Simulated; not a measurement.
# Hf2N: tests of the settings

One table from this session's results is given with a row withheld; the runs are named, their logs left out.

Method: DFT PBE, scalar-relativistic, plane waves, PAW for the base; runs at other levels say so in their headings and inputs.

### Starting point

It takes space group P4_2/mnm (No. 136, tetragonal). The conventional cell has a = 5.313 Å, b = 5.313 Å, c = 3.242 Å, α = 90.00°, β = 90.00°, γ = 90.00°. Hf (site symmetry m2m) has 3 N at 2.22 to 2.23 Å as nearest neighbours. N (site symmetry mmm) is surrounded by 6 Hf at 2.22 to 2.23 Å.

Structure file:

```xyz
6
Lattice="5.3131 0.0000 0.0000 0.0000 5.3131 0.0000 0.0000 0.0000 3.2421" Properties=species:S:1:pos:R:3 pbc="T T T"
Hf    1.5702    1.5702    0.0000
Hf    3.7429    3.7429    0.0000
Hf    4.2268    1.0863    1.6210
Hf    1.0863    4.2268    1.6210
N     0.0000    0.0000    0.0000
N     2.6566    2.6566    1.6210
```

Source of the structure: the Materials Project (structure only). It is taken as it stands there.

Set-up of the first run:

input.yaml reads:

```yaml
crystal:
  lattice:
    - [5.31312402, 0.0, 0.0]
    - [0.0, 5.31312402, 0.0]
    - [0.0, 0.0, 3.24209839]
  atoms:
    - { symbol: Hf, position: [0.29553637, 0.29553637, 0.0] }
    - { symbol: Hf, position: [0.70446363, 0.70446363, 0.0] }
    - { symbol: Hf, position: [0.79553637, 0.20446363, 0.5] }
    - { symbol: Hf, position: [0.20446363, 0.79553637, 0.5] }
    - { symbol: "N", position: [0.0, 0.0, 0.0] }
    - { symbol: "N", position: [0.5, 0.5, 0.5] }
basis:
  ecutwfc: 420
kpoints:
  mp_grid: { grid: [4, 4, 6] }
hamiltonian:
  xc: pbe
scf:
  occupations: { method: gaussian, width: 0.1 }
output:
  forces: true
  stress: true
  eigenvalues: true
```

The run is started by

```
$ dft run input.yaml --threads 1 --pin off --max-ram 2560MiB --backend cpu --events-out ev --progress --plain --runs-dir out
```

Among the steps run: A first look at the start; The base run; Relaxation, functional: LDA; Relaxing with functional PBEsol; Relaxing with functional PBE; Relaxation, functional: r2SCAN.

One table of the session follows, with a row left open; its other results are not shown here.

It belongs to the step «What the functional of a full relaxation changes». 

| functional | a (Å) | c (Å) | volume (Å³/atom) |
| --- | --- | --- | --- |
| LDA | 5.252 | 3.201 | 14.72 |
| PBEsol | 5.295 | 3.228 | 15.08 |
| PBE | 5.352 | 3.262 | 15.57 |
| r2SCAN | ? | ? | ? |

Q: Estimate the row for r2SCAN from the others.

The run gave: a (Å): 5.325; c (Å): 3.250; volume (Å³/atom): 15.36. In the column «a (Å)» it lies between PBEsol (5.295) and PBE (5.352).

Wall times with 6 atoms in the input, where recorded: PBE single point (2 runs), 8.8 to 56 s each; PBEsol cell relaxation, 3.8 min; PBE cell relaxation, 4 min; LDA cell relaxation, 5.4 min; r2SCAN cell relaxation, 6.9 min. They ran on one thread of Intel Xeon at 2.7 GHz. Each time covers all that its run computed. The hosts were shared with other jobs. The program was a development build.
